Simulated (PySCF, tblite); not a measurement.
**C₄H₇BrOSi₂: geometry, infrared bands and NMR shifts**

Aim: predict the infrared bands and NMR shifts of C₄H₇BrOSi₂ (`C#C[Si@@]1(Br)CC[SiH2]O1`).

Computed with tblite 0.8.0 and PySCF 2.14.0, with density-fitted response routines of our own, on a single molecule in the gas phase. Atoms count from 0, in the outputs and in this text.

## (1) The molecule as given

15 atoms, charge 0, multiplicity 1; geometry from: force field or distance geometry start.

Bonds of the start (Å): C0–C1 1.23, C1–Si2 1.79, Si2–Br3 2.26, Si2–C4 1.88, C4–C5 1.54, C5–Si6 1.88, Si6–O7 1.74, O7–Si2 1.73, C0–H8 1.06, C4–H9 1.10, C4–H10 1.11, C5–H11 1.08, C5–H12 1.11, Si6–H13 1.46, Si6–H14 1.45.

## (2) Geometry optimisation with GFN2-xTB

The job: settings as JSON, then the geometry in Å.

```
{"job": {"kind": "relax", "xc": "GFN2-xTB", "basis": "xTB"}, "charge": 0, "multiplicity": 1}
C      3.616100    -0.180400     0.009500
C      2.421800     0.104600     0.124300
Si     0.681300     0.483000     0.339200
Br     0.407500     2.558400     1.188500
C     -0.255700     0.390500    -1.283900
C     -1.682700     0.403100    -0.718400
Si    -1.505200    -1.163300     0.307900
O     -0.149500    -0.695000     1.296100
H      4.636200    -0.436400    -0.088100
H     -0.074200     1.250300    -1.940300
H     -0.142200    -0.599200    -1.773700
H     -2.457600     0.345500    -1.470600
H     -1.765900     1.236100     0.016100
H     -1.037700    -2.204500    -0.607700
H     -2.696600    -1.484500     1.073700
```

On the command line:

```
$ OMP_NUM_THREADS=1 python probes_run.py task.json out
```

This one command runs all jobs of the session in turn.

Standard output:

```text
step      E/eV     max force
  0    -646.63269    4.445
  1    -646.52015   11.278
  2    -646.97738    0.898
  3    -647.04642    0.698
  4    -647.15195    0.797
  5    -647.18929    0.528
  6    -647.25277    0.552
  7    -647.29819    0.571
  8    -647.34613    0.476
  9    -647.37788    0.512
 10    -647.40603    0.428
 11    -647.42922    0.404
 12    -647.45637    0.385
 13    -647.48482    0.348
 14    -647.50942    0.409
 15    -647.52734    0.331
 16    -647.54478    0.395
 17    -647.56576    0.325
 18    -647.58370    0.305
 19    -647.59503    0.267
 20    -647.60347    0.218
 21    -647.61184    0.298
 22    -647.62310    0.348
 23    -647.63638    0.315
 24    -647.64733    0.217
 25    -647.65331    0.160
 26    -647.65641    0.150
 27    -647.66018    0.158
 28    -647.66468    0.133
 29    -647.66785    0.113
 30    -647.66935    0.126
 31    -647.67088    0.126
 32    -647.67240    0.117
 33    -647.67430    0.073
 34    -647.67519    0.067
 35    -647.67595    0.072
 36    -647.67638    0.063
 37    -647.67688    0.055
 38    -647.67729    0.067
 39    -647.67774    0.055
 40    -647.67818    0.048
 41    -647.67858    0.048
 42    -647.67889    0.042
 43    -647.67910    0.036
 44    -647.67924    0.035
 45    -647.67942    0.038
 46    -647.67968    0.054
 47    -647.67997    0.052
 48    -647.68017    0.032
 49    -647.68026    0.031
 50    -647.68032    0.027
 51    -647.68042    0.034
 52    -647.68059    0.045
 53    -647.68082    0.045
 54    -647.68102    0.038
 55    -647.68118    0.040
 56    -647.68135    0.040
 57    -647.68163    0.060
 58    -647.68203    0.058
 59    -647.68240    0.035
 60    -647.68261    0.031
 61    -647.68279    0.036
 62    -647.68300    0.042
 63    -647.68325    0.044
 64    -647.68347    0.037
 65    -647.68360    0.022
 66    -647.68367    0.019
 67    -647.68374    0.023
 68    -647.68381    0.033
 69    -647.68387    0.031
 70    -647.68392    0.019
 71    -647.68396    0.014
 72    -647.68401    0.028
 73    -647.68407    0.043
 74    -647.68414    0.039
 75    -647.68419    0.023
 76    -647.68422    0.014
 77    -647.68425    0.020
 78    -647.68427    0.031
 79    -647.68431    0.019
 80    -647.68433    0.013
 81    -647.68435    0.010
 82    -647.68437    0.017
 83    -647.68439    0.018
 84    -647.68441    0.011
 85    -647.68442    0.006
```

Relaxation path: (not every step is listed) (the energy doesn't fall at every step)

| step | energy from step 0 (eV) | largest force (eV/Å) |
| --- | --- | --- |
| 0 | 0.0000 | 4.4451 |
| 1 | 0.1125 | 11.2776 |
| 2 | -0.3447 | 0.8976 |
| 3 | -0.4137 | 0.6983 |
| 4 | -0.5193 | 0.7971 |
| 5 | -0.5566 | 0.5276 |
| 6 | -0.6201 | 0.5524 |
| 7 | -0.6655 | 0.5706 |
| 8 | -0.7134 | 0.4757 |
| 15 | -0.8946 | 0.3310 |
| 22 | -0.9904 | 0.3481 |
| 29 | -1.0352 | 0.1134 |
| 36 | -1.0437 | 0.0634 |
| 43 | -1.0464 | 0.0360 |
| 50 | -1.0476 | 0.0274 |
| 57 | -1.0489 | 0.0602 |
| 64 | -1.0508 | 0.0370 |
| 71 | -1.0513 | 0.0142 |
| 78 | -1.0516 | 0.0306 |
| 80 | -1.0516 | 0.0134 |
| 81 | -1.0517 | 0.0104 |
| 82 | -1.0517 | 0.0174 |
| 83 | -1.0517 | 0.0181 |
| 84 | -1.0517 | 0.0108 |
| 85 | -1.0517 | 0.0058 |

Close pairs (by a distance rule), those that changed most:

| bond | before (Å) | after (Å) | change (Å) |
| --- | --- | --- | --- |
| Si2–O7 | 1.730 | 1.627 | -0.103 |
| Si6–O7 | 1.742 | 1.645 | -0.097 |
| C1–Si2 | 1.794 | 1.841 | +0.047 |
| Si2–Br3 | 2.259 | 2.214 | -0.045 |
| C0–C1 | 1.233 | 1.201 | -0.032 |
| C5–Si6 | 1.881 | 1.912 | +0.031 |
| Si2–C4 | 1.876 | 1.901 | +0.024 |
| C5–H12 | 1.114 | 1.094 | -0.020 |

The end geometry stands in the next job.

## (3) Harmonic vibrations with GFN2-xTB

The job: settings as JSON, then the geometry in Å.

```
{"job": {"kind": "ir", "xc": "GFN2-xTB", "basis": "xTB"}, "charge": 0, "multiplicity": 1}
C      3.648177    -0.294805    -0.027118
C      2.485031    -0.025066     0.101543
Si     0.732732     0.494715     0.323435
Br     0.657441     2.271795     1.641431
C     -0.297215     0.704784    -1.259979
C     -1.703627     0.163652    -0.949354
Si    -1.548450    -1.160880     0.421324
O     -0.110102    -0.684706     1.062058
H      4.661413    -0.552336    -0.143941
H     -0.341485     1.728245    -1.633719
H      0.159647     0.105011    -2.049615
H     -2.186652    -0.195617    -1.858299
H     -2.324199     0.983707    -0.577655
H     -1.323037    -2.511225    -0.077004
H     -2.514088    -1.019284     1.499326
```

Standard output:

```text
mode    cm-1     km/mol
  1      50.7      1.43
  2      75.8      3.18
  3      80.3      0.31
  4     108.0      3.04
  5     155.7      1.83
  6     192.9     13.00
  7     261.6     27.04
  8     272.1     23.53
  9     302.8     13.46
 10     387.9      8.55
 11     445.2     45.44
 12     479.3     31.11
 13     586.9     46.42
 14     642.3     46.71
 15     668.0     55.15
 16     675.9      6.57
 17     679.9     15.41
 18     692.0    203.38
 19     747.6    113.13
 20     756.4    246.31
 21     771.6    264.01
 22     796.8    190.75
 23     818.6     45.89
 24     941.8    434.90
 25    1035.9      7.18
 26    1063.1     47.76
 27    1139.7      5.25
 28    1260.8      2.09
 29    1277.6      1.96
 30    1477.5      0.58
 31    1492.2      9.80
 32    2219.2     53.61
 33    2320.2    393.21
 34    2347.3    226.94
 35    2948.6     17.19
 36    2965.8     67.50
 37    2982.7     40.15
 38    2991.6     19.93
 39    3361.4      0.23
```

The strongest bands and the atoms that carry them (share of the mass-weighted mode):

| cm⁻¹ | km/mol | atoms |
| --- | --- | --- |
| 692 | 203.4 | H8 17 %, Si2 13 %, H12 12 %, C5 10 % |
| 748 | 113.1 | Si2 30 %, C5 14 % |
| 756 | 246.3 | H13 33 %, H14 28 %, Si6 15 %, C5 10 % |
| 772 | 264.0 | Si2 21 %, O7 20 %, C4 17 %, Si6 15 % |
| 797 | 190.8 | Si6 16 %, C4 14 %, H14 13 %, Si2 11 % |
| 942 | 434.9 | O7 69 %, Si2 19 % |
| 2320 | 393.2 | H13 93 % |
| 2347 | 226.9 | H14 94 % |

## (4) NMR shieldings: PBE0/pcSseg-1

Settings changed since step 3:

```diff
@@ -1,2 +1,2 @@
-{"job": {"kind": "ir", "xc": "GFN2-xTB", "basis": "xTB"}, "charge": 0, "multiplicity": 1}
+{"job": {"kind": "nmr", "xc": "PBE0", "basis": "pcSseg-1"}, "charge": 0, "multiplicity": 1}
 C      3.648177    -0.294805    -0.027118
```

With the program's defaults for keys left out, this is: GIAO PBE0/pcSseg-1 NMR shielding, non-relativistic, gas phase.

Standard output:

```text
coarse grid: 63360 points
cycle   1  E = -3383.7995571594  dE = -1.187e-01  |g| = 1.091e+00  |ddm| = 3.924e+00
cycle   2  E = -3383.5996040032  dE =  2.000e-01  |g| = 1.378e+00  |ddm| = 1.829e+00
cycle   3  E = -3383.9347961372  dE = -3.352e-01  |g| = 3.126e-01  |ddm| = 1.390e+00
cycle   4  E = -3383.9510745769  dE = -1.628e-02  |g| = 8.543e-02  |ddm| = 2.818e-01
cycle   5  E = -3383.9523960416  dE = -1.321e-03  |g| = 4.514e-02  |ddm| = 9.760e-02
cycle   6  E = -3383.9528508636  dE = -4.548e-04  |g| = 1.548e-02  |ddm| = 3.689e-02
cycle   7  E = -3383.9529084916  dE = -5.763e-05  |g| = 2.656e-03  |ddm| = 1.244e-02
cycle   8  E = -3383.9529100958  dE = -1.604e-06  |g| = 8.437e-04  |ddm| = 3.199e-03
final grid: 130576 points
cycle   9  E = -3383.9529421524  dE =  5.054e-08  |g| = 1.056e-03  |ddm| = 3.057e-03
cycle  10  E = -3383.9529417729  dE =  3.795e-07  |g| = 1.588e-03  |ddm| = 2.586e-03
cycle  11  E = -3383.9529424265  dE = -6.536e-07  |g| = 3.672e-04  |ddm| = 1.531e-03
cycle  12  E = -3383.9529424603  dE = -3.382e-08  |g| = 3.147e-05  |ddm| = 2.584e-04
cycle  13  E = -3383.9529424605  dE = -2.510e-10  |g| = 5.007e-06  |ddm| = 3.552e-05
converged SCF energy = -3383.9529424605

GIAO shielding tensors (ppm)
atom      isotropic    diamagn.    paramagn.     s11        s22        s33       span
  0 C       84.221     260.065    -175.844      2.296      8.144    242.223    239.928
  1 C       98.115     258.577    -160.462     -3.700      5.477    292.567    296.267
  2 Si     347.134     878.391    -531.258    300.805    356.098    384.498     83.693
  3 Br    2486.724    3125.431    -638.706   2165.874   2444.269   2850.030    684.156
  4 C      169.585     255.376     -85.791    160.764    167.959    180.032     19.267
  5 C      178.617     253.361     -74.744    160.842    180.047    194.963     34.121
  6 Si     352.878     879.643    -526.765    303.995    349.703    404.935    100.940
  7 O      249.063     399.784    -150.722    164.488    277.029    305.671    141.183
  8 H       29.596      32.680      -3.084     24.473     24.551     39.764     15.291
  9 H       30.253      30.598      -0.345     26.034     28.206     36.517     10.483
 10 H       30.603      32.033      -1.430     25.084     29.072     37.653     12.569
 11 H       30.582      29.609       0.974     25.104     27.601     39.042     13.938
 12 H       30.387      30.572      -0.185     25.741     27.959     37.459     11.718
 13 H       26.698      28.930      -2.232     22.657     24.225     33.213     10.556
 14 H       26.537      28.452      -1.915     22.883     24.230     32.499      9.616
```

Wall time 2.7 min (1 thread of Intel Xeon at 2.50GHz, shared host); peak memory 0.87 GiB.

Shifts follow as δ = σ(reference) − σ, with reference shieldings (ppm) from runs at the same level and on the same kind of geometry: 1H TMS 31.72, 13C TMS 186.9, 29Si TMS 349.2, 17O H2O 336.1, 79Br HBr 2622. The references are single molecules in the gas phase, so shifts against H2O, NH3, PH3, H3PO4 or CFCl3 are not on the usual liquid scales and can be off by tens of ppm.

| atoms | environment | σ (ppm) | δ (ppm) | δ scaled to CDCl3 |
| --- | --- | --- | --- | --- |
| C0 | terminal alkyne carbon | 84.2 | 102.7 | 98.3 |
| C1 | alkyne carbon | 98.1 | 88.8 | 84.8 |
| C4 | sp3 CH2 bonded to Si | 169.6 | 17.3 | 15.0 |
| C5 | sp3 CH2 bonded to Si | 178.6 | 8.3 | 6.2 |
| H14 | hydrogen on a silicon bonded to C, O, in a 5-membered ring | 26.54 | 5.18 | – |
| H13 | hydrogen on a silicon bonded to C, O, in a 5-membered ring | 26.70 | 5.02 | – |
| H8 | hydrogen on a terminal alkyne carbon | 29.60 | 2.12 | 2.10 |
| H9 | hydrogen on an sp3 CH2 bonded to Si | 30.25 | 1.46 | 1.49 |
| H12 | hydrogen on an sp3 CH2 bonded to Si | 30.39 | 1.33 | 1.36 |
| H11 | hydrogen on an sp3 CH2 bonded to Si | 30.58 | 1.13 | 1.18 |
| H10 | hydrogen on an sp3 CH2 bonded to Si | 30.60 | 1.11 | 1.16 |
| Si2 | silicon bonded to 2 C, Br, O, in a 5-membered ring | 347.1 | 2.0 | – |
| Si6 | silicon bonded to C, O, 2 H, in a 5-membered ring | 352.9 | -3.7 | – |
| Br3 | bromine bonded to Si | 2487 | 135 | – |
| O7 | oxygen bonded to 2 Si, in a 5-membered ring | 249.1 | 87.0 | – |

The scaled column applies a straight-line fit of computed shieldings to shifts measured in CDCl3, with any fitted terms for Cl, Br or S neighbours (root-mean-square error 0.16 ppm for H, 1.9 ppm for C).

The run also stored atomic charges by several schemes (e):

| atoms | Mulliken | IAO | Hirshfeld | ESP fit |
| --- | --- | --- | --- | --- |
| C0 | -0.17 | -0.16 | -0.07 | -0.37 |
| C1 | -0.17 | -0.35 | -0.16 | -0.01 |
| Si2 | 1.24 | 1.19 | 0.43 | 0.24 |
| Br3 | -0.38 | -0.26 | -0.11 | -0.11 |
| C4 | -0.56 | -0.56 | -0.16 | -0.15 |
| C5 | -0.57 | -0.56 | -0.16 | -0.21 |
| Si6 | 0.84 | 1.00 | 0.42 | 0.54 |
| O7 | -0.72 | -0.88 | -0.31 | -0.36 |

Mayer bond orders: C0–C1 2.54, C1–Si2 0.90, Si2–Br3 0.92, Si2–C4 0.91, C4–C5 1.02, C5–Si6 0.91, Si6–O7 0.90, O7–Si2 1.00.

Ring of atoms Si2, C4, C5, Si6, O7: NICS(0) -5.2, NICS(1) -3.0, NICS(1)zz -2.5 ppm (means of both faces).

The fields below are evaluated on a grid from the run's orbitals.

Frontier orbitals at PBE0/pcSseg-1, with the share of their density that lies nearest to each atom:

| orbital | energy (eV) | lies on |
| --- | --- | --- |
| HOMO | -8.20 | Br3 51 %; C0, C1 about 10 % each; O7 6 % |
| LUMO | -0.45 | C0, C1 about 24 % each; Si2 20 %; Br3 8 % |

ELF in a plane through or near 6 of the atoms.

Ten even steps from ' ' (0.00) to '@' (1.00):
```
                                                        
                                                        
                                                        
                                                        
                        ....    ..::--::..              
              ....      ==++--..::--**++::              
            --++====    ++####----::++**--              
        --==++**##**--  ==%%%%--####::--..              
      --@@@@****%%++%%++--**++::....++..                
      ==@@@@==--**++@@##..::..::%%@@##..                
        ==****%%%%==%%++::##**++==..++..                
        ..::++####**++--##@@**%%====**--                
            --====::  ..++++--==**++**::                
              ....      ::##%%##::::::..                
                        ::@@@@@@::                      
                        ::@@@@@@..                      
                          --**==                        
                                                        
                                                        
                                                        
```
The map spans 14.4 Å across and 9.6 Å up, centred on the molecule. Atoms in the plane (x, y in Å): C0 (-3.6, 0.3), C1 (-2.5, 0.2), C4 (0.3, -1.2), C5 (1.7, -0.6), Si6 (1.6, 1.3), H9 (0.4, -2.2).

log10 of the density (e/Å³) in the same plane.

Ten even steps from ' ' (-4.0) to '@' (1.8):
```
                                                        
                                                        
                            ....::::::....              
                        ..::::::------::::..            
          ....::::....::--============----..            
        ..::::------::--==++++++++++++==--::            
      ..----============++******####**++==::..          
    ..::====++++++++++==++####**@@@@**++--::..          
    ..--++****######**++++**********++==--::            
    ..--++**######@@****++**++++******==--::            
    ..--==++****####************####**++--::            
      ::--==++++****++++****######%%**++==::            
      ..::----==========++**%%##******==--::            
        ..::::----------++**##**++++++==--..            
            ........::--==******====--::::              
                    ..::--++++++==--::....              
                      ..::------::..                    
                        ..::::::..                      
                                                        
                                                        
```
The map spans 14.4 Å across and 9.6 Å up, centred on the molecule. Atoms in the plane (x, y in Å): C0 (-3.6, 0.3), C1 (-2.5, 0.2), C4 (0.3, -1.2), C5 (1.7, -0.6), Si6 (1.6, 1.3), H9 (0.4, -2.2).

On the surface of density 0.002 e/bohr³ the electrostatic potential runs from -1.23 V near O7 to 1.69 V near H8.

## (5) Summary of results

| quantity | value |
| --- | --- |
| strongest single infrared mode (GFN2-xTB) | 942 cm⁻¹, 435 km/mol |
| zero-point energy (GFN2-xTB) | 60.7 kcal/mol |
| 13C shifts against TMS (PBE0/pcSseg-1) | 102.7, 88.8, 17.3, 8.3 ppm |
| 1H shifts against TMS (PBE0/pcSseg-1) | 5.18, 5.02, 2.12, 1.46, 1.33, 1.13, 1.11 ppm |
| 29Si shifts against TMS (PBE0/pcSseg-1) | 2.0, -3.7 ppm |
| 79Br shifts against HBr (PBE0/pcSseg-1) | 135 ppm |
| 17O shifts against H2O (PBE0/pcSseg-1) | 87.0 ppm |
| surface potential, least and greatest | -1.23 V and 1.69 V |

In words: Over 85 steps the energy fell by 1.052 eV; of the close pairs, Si2–O7 changed most, 1.730 to 1.627 Å. All 39 modes are real, so the xTB geometry is a minimum. The strongest single mode, at 942 cm⁻¹, moves mainly O7. GFN2-xTB is a fitted tight-binding method: band positions and strengths are rough. Its intensities can rank the bands wrongly. At PBE0/pcSseg-1: The widest tensor belongs to Br3: span 684 ppm, with a paramagnetic part of -639 ppm. By nearest atom (PBE0/pcSseg-1), the HOMO sits on Br3 51 %; C0, C1 about 10 % each and the LUMO on C0, C1 about 24 % each; Si2 20 %. Spin-orbit coupling is left out, which matters for shieldings and couplings at and beside the heavy atoms.
